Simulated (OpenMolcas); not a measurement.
# Lu²⁺ among point charges: CASSCF and CASPT2 levels and susceptibility

Aim: the splitting of the states of Lu²⁺ in the field of 8 point charges, its lowest levels with spin-orbit coupling and its magnetic susceptibility.

The numbers are computed with OpenMolcas 26.06 (state-averaged CASSCF and CASPT2, spin-orbit coupling by RASSI with atomic mean-field integrals), except any that are marked as measured or tabulated.

## Step 1: The system

```
Species                           : Lu²⁺ (lutetium, Z = 71, 69 electrons)
Basis                             : ANO-RCC-VDZP [7s6p4d2f1g], 68 functions
Scalar Hamiltonian                : DKH2, point nucleus
Inactive shells                   : 1s 2s 2p 3s 3p 3d 4s 4p 4d 4f 5s 5p
Active space                      : 1 electron in 5 orbitals (5d)
Some configurations of this space : 5d
Orbitals                          : optimised for each spin and parity, averaged over all roots
```

The outer shells:

5d
```
5d [↑ ][  ][  ][  ][  ]
```

The ion sits among 8 point charges of -1 e arranged as a cube (Oh), 1.82 Å from the ion.

Each step is its own input file, run in one work folder so that later steps find the files of earlier ones. Labels, J, g values, rates, χT and fits are worked out afterwards by a script from the matrices that RASSI stores. The input lists half of the charges; inversion (Group=XYZ) makes the rest.

## Step 2: Basis and integrals

a.inp reads:

```
&GATEWAY
Coord
1

Lu 0.0 0.0 0.0
Basis=ANO-RCC-VDZP
Group=XYZ
NoMove
AngMom=0.0 0.0 0.0
AMFI
XField
4 Angstrom 0
1.050777 1.050777 1.050777 -1.000000
1.050777 1.050777 -1.050777 -1.000000
1.050777 -1.050777 1.050777 -1.000000
1.050777 -1.050777 -1.050777 -1.000000
&SEWARD
```

Run with:

```bash
> OMP_NUM_THREADS=1 MOLCAS_MEM=1689 MOLCAS_PROJECT=a pymolcas a.inp > a.log
```

Log:

```text
Basis set label: LU.ANO-RCC...7S6P4D2F1G.

      Electronic valence basis set:
      ------------------
      Associated Effective Charge  71.000000 au
      Associated Actual Charge     71.000000 au
      Nuclear Model: Point charge

      Shell  nPrim  nBasis  Cartesian Spherical Contaminant
         s      25       7        X
         p      22       6        X
         d      15       4                 X
         f      11       2                 X
         g       4       1                 X
                  Relativistic Douglas-Kroll-Hess integrals:
                    - DKH order of Hamiltonian: 2
                    - DKH order of Properties : 0
                  Atomic mean-field integrals
```

## Step 3: Reference wave functions, doublets of even parity, 5 roots

a.inp reads:

```
&RASSCF
FileOrb=start.orb
Symmetry=1
Spin=2
nActEl=1 0 0
Inactive=15 19
Ras2=5 0
CIRoot=5 5 1
SDav=5
CIMx=300
Iter=120 100
PrWF=0.3
OrbListing=Nothing
MaxOrb=0
>>> COPY $Project.JobIph JOB001
```

start.orb holds the contracted functions of the basis, ordered by shell, or the orbitals of the step before.

Log, shortened:

```text
[...]
      Number of active orbitals                  5
[...]
      Spin quantum number                      0.5
[...]
      Active orbitals                            5   0
[...]
      Number of CSFs                             5
      Number of root(s) required                 5
[...]
      Convergence after 18 iterations
[...]
      Natural orbitals and occupation numbers for root  1
      sym 1:  -0.000000   0.000000  -0.000000  -0.000000   1.000000
      Natural orbitals and occupation numbers for root  2
      sym 1:   0.000000   0.000000   1.000000   0.000000   0.000000
      Natural orbitals and occupation numbers for root  3
      sym 1:   1.000000   0.000000  -0.000000  -0.000000  -0.000000
::    RASSCF root number  1 Total energy: -14553.79448232
::    RASSCF root number  2 Total energy: -14553.79448232
::    RASSCF root number  3 Total energy: -14553.66100185
::    RASSCF root number  4 Total energy: -14553.66100185
::    RASSCF root number  5 Total energy: -14553.66100185
```

## Step 4: State interaction with spin-orbit coupling

a.inp reads:

```
&RASSI
NrOfJobIphs=1 5
1 2 3 4 5
IphNames
JOB001
EJob
SpinOrbit
DIPRint=1.0
SOCoupling=1000.0
Subsets=2
Property=9
'ANGMOM' 1 'ANGMOM' 2 'ANGMOM' 3 'MLTPL  1' 1 'MLTPL  1' 2 'MLTPL  1' 3
'AMFI' 1 'AMFI' 2 'AMFI' 3
SOProperty=3
'ANGMOM' 1 'ANGMOM' 2 'ANGMOM' 3
```

Run with:

```bash
> OMP_NUM_THREADS=1 MOLCAS_MEM=1689 MOLCAS_PROJECT=a pymolcas a.inp > a.log
```

Log, shortened:

```text
SPIN-FREE ENERGIES:
  (Shifted by EMIN (a.u.) =     -14553.7944823185)
 SF State       Relative EMIN(au)   Rel lowest level(eV)    D:o, cm**(-1)      L_eff
     1             0.0000000000        0.0000000000              0.0000         2.0
     2             0.0000000000        0.0000000000              0.0000         2.0
     3             0.1334804646        3.6321884789          29295.5758         2.0
     4             0.1334804646        3.6321884789          29295.5758         2.0
     5             0.1334804646        3.6321884789          29295.5758         2.0
     Dipole printing threshold changed to   1.00000000E+00
Eigenvalues of complex Hamiltonian:
   -----------------------------------
  (Shifted by EMIN (a.u.) =     -14553.7944823185)
 SO State       Relative EMIN(au)   Rel lowest level(eV)    D:o, cm**(-1)     J-value
     1            -0.0000456920        0.0000000000              0.0000         1.9
     2            -0.0000456920        0.0000000000              0.0000         1.9
     3            -0.0000456920        0.0000000000              0.0000         1.4
     4            -0.0000456920        0.0000000000              0.0000         1.4
     5             0.1322780150        3.6007115013          29041.6968         1.7
     6             0.1322780150        3.6007115013          29041.6968         1.7
     7             0.1322780150        3.6007115013          29041.6968         1.3
     8             0.1322780150        3.6007115013          29041.6968         1.3
     9             0.1359767477        3.7013591438          29853.4748         2.0
    10             0.1359767477        3.7013591438          29853.4748         2.0
Weights of the five most important spin-orbit-free states for each spin-orbit state.
[...]
```

Time for these steps: 1.8 s (1 thread of Intel Xeon 6975P-C (Granite Rapids), shared host).

States without spin-orbit coupling:

```tsv
state	degeneracy	E (cm-1)	free-ion L (%)
2E	2	0	D (100)
2T2	3	29296	D (100)
```

With spin-orbit coupling:

| E (cm-1) | Degeneracy | Label | 2S+1 | g |
| --- | --- | --- | --- | --- |
| 0.0 | 4 | Γ8 | 2 |  |
| 29042 | 4 | Γ8 | 2 |  |
| 29853 | 2 | Γ7 | 2 | 2.00 2.00 2.00 |

Principal g values are given for doublets only; a zero marks a field direction without first-order Zeeman splitting.

Powder χT (cm³ K/mol): 0.35 at 2 K, 0.35 at 5 K, 0.35 at 10 K, 0.35 at 20 K, 0.36 at 50 K, 0.36 at 100 K, 0.36 at 150 K, 0.36 at 200 K, 0.36 at 250 K, 0.36 at 300 K.

A ligand-field fit to the states below 45000 cm-1 gives 10Dq = -29296 cm-1, the gap between the two states.

Orbitals of the lowest block (energies include the constant potential of the surroundings):

```tsv
shell	space	energy (hartree)	mean occupation	⟨r²⟩ (bohr²)
1s	inactive	-2333.1790	2.000	0.000479
2s	inactive	-400.9176	2.000	0.00783
2p	inactive	-353.6046	6.000	0.00642
3s	inactive	-91.6735	2.000	0.0514
3p	inactive	-77.1133	6.000	0.0518
3d	inactive	-59.0240	10.000	0.0434
4s	inactive	-17.9563	2.000	0.259
4p	inactive	-13.0637	6.000	0.293
4d	inactive	-6.4457	10.000	0.350
4f	inactive	0.8844	14.000	0.633
5s	inactive	-0.9785	2.000	1.60
5p	inactive	0.2835	6.000	2.21
5d	RAS2		1.000	11.9
```

## Step 5: CASPT2: IPEA 0.25, imaginary shift 0.1 (closed shells correlated: 4f 5s 5p)

a.inp reads:

```
>>> COPY JOB001 $Project.JobIph
&CASPT2
Multistate=5 1 2 3 4 5
NoMult
Frozen=14 9
IPEA=0.25
Imaginary=0.1
MaxIter=60
WThr=0.0 0.3 0.05
PrWF=0.5
NoMix
```

Run with:

```bash
> OMP_NUM_THREADS=1 MOLCAS_MEM=1689 MOLCAS_PROJECT=a pymolcas a.inp > a.log
```

Log:

```text
Orbital specifications:
      -----------------------

      Symmetry species                           1   2
                                                ag  au
      Frozen orbitals                           14   9
      Inactive orbitals                          1  10
      Active orbitals                            5   0
      Secondary orbitals                        16  13
      Deleted orbitals                           0   0
      Number of basis functions                 36  32
Type of calculation                        SS-CASPT2
      Fock operator                              state-specific
      IPEA shift                                 0.25
      Real shift                                 0.00
      Imaginary shift                            0.10
      The input orbitals will be transformed to quasi-canonical
Reference energy:      -14553.7944823185
      E2 (Non-variational):      -0.9962866573
      Shift correction:          -0.0001896668
      E2 (Variational):          -0.9964763242
      Total energy:          -14554.7909586426
      Residual norm:              0.0000001161
      Reference weight:           0.89681
      Contributions to the CASPT2 correlation energy
      Active & Virtual Only:         -0.0000000003
      One Inactive Excited:          -0.0171753637
      Two Inactive Excited:          -0.9791112934
Reference energy:      -14553.7944823182
      E2 (Non-variational):      -0.9962827645
      Shift correction:          -0.0001896463
      E2 (Variational):          -0.9964724109
      Total energy:          -14554.7909547291
      Residual norm:              0.0000001183
      Reference weight:           0.89681
      Contributions to the CASPT2 correlation energy
      Active & Virtual Only:          0.0000000000
      One Inactive Excited:          -0.0171713514
      Two Inactive Excited:          -0.9791114132
::    CASPT2 Root  1     Total energy: -14554.79095864
::    CASPT2 Root  2     Total energy: -14554.79095473
::    CASPT2 Root  3     Total energy: -14554.65935549
::    CASPT2 Root  4     Total energy: -14554.65935548
::    CASPT2 Root  5     Total energy: -14554.65935081
```

Time for this run: 0.77 s (1 thread of Intel Xeon 6975P-C (Granite Rapids), shared host).

SS-CASPT2: lowest energy less the reference's lowest, -0.9965 hartree; reference weights 0.896 to 0.897.

States without spin-orbit coupling:

```tsv
state	degeneracy	E (cm-1)	free-ion L (%)
2E	2	0	D (100)
2T2	3	28883	D (100)
```

With spin-orbit coupling:

```tsv
E (cm-1)	Degeneracy	Label	2S+1	g
0	4	Γ8	2	
28630	4	Γ8	2	
29440	2	Γ7	2	2.00 2.00 2.00
```

Powder χT (cm³ K/mol): 0.35 at 2 K, 0.35 at 5 K, 0.35 at 10 K, 0.35 at 20 K, 0.36 at 50 K, 0.36 at 100 K, 0.36 at 150 K, 0.36 at 200 K, 0.36 at 250 K, 0.36 at 300 K.

A ligand-field fit to the states below 45000 cm-1 gives 10Dq = -28883 cm-1, the gap between the two states.

## Step 6: The methods side by side

A. CASSCF
B. SS-CASPT2, IPEA 0.25, imaginary shift 0.1 (closed shells correlated: 4f 5s 5p)

```tsv
method	ground state	first state of that spin (cm-1)	first gap with spin-orbit (cm-1)	χT at 300 K
A	2E	2T2 29300	29041.7	0.36
B	2E	2T2 28880	28629.9	0.36
```

## Step 7: Outcome

| quantity | value |
| --- | --- |
| method | SS-CASPT2, IPEA 0.25, imaginary shift 0.1 (closed shells correlated: 4f 5s 5p) |
| spin-free ground state | 2E, 2-fold in its orbital part |
| first state of the same spin within the active space | 2T2 at 28900 cm⁻¹ |
| lowest level | 4-fold Γ8 |
| next level | 28629.9 cm⁻¹ |
| χT at 300 K | 0.36 cm³ K/mol |
| effective moment at 300 K | 1.71 μB |

Cost by method:

```tsv
method	time of its own steps	time with the reference
A. CASSCF	1.8 s	1.8 s
B. SS-CASPT2, IPEA 0.25, imaginary shift 0.1, +4f 5s 5p	0.77 s	2.6 s
```

Times are of one thread on a shared host.

The spin-free ground state (2E) comes to 100 % from free-ion D terms and keeps the highest spin of the shell. χT at 300 K is 0.36, against 0.38 cm³ K/mol for the spin alone; near agreement at one temperature doesn't show that the orbital moment is quenched. A ligand-field fit to the states below 45000 cm-1 gives 10Dq = -28883 cm-1, the gap between the two states. The free ion's ground configuration, as NIST lists it, lies outside this active space, so the lowest level here need not be the ground level. An orbital doublet at a regular site is open to a Jahn-Teller distortion, which this geometry leaves out. The field of point charges can differ much from that of real complexes. Point charges carry no covalency, so the field is a model and not that of real ligands.
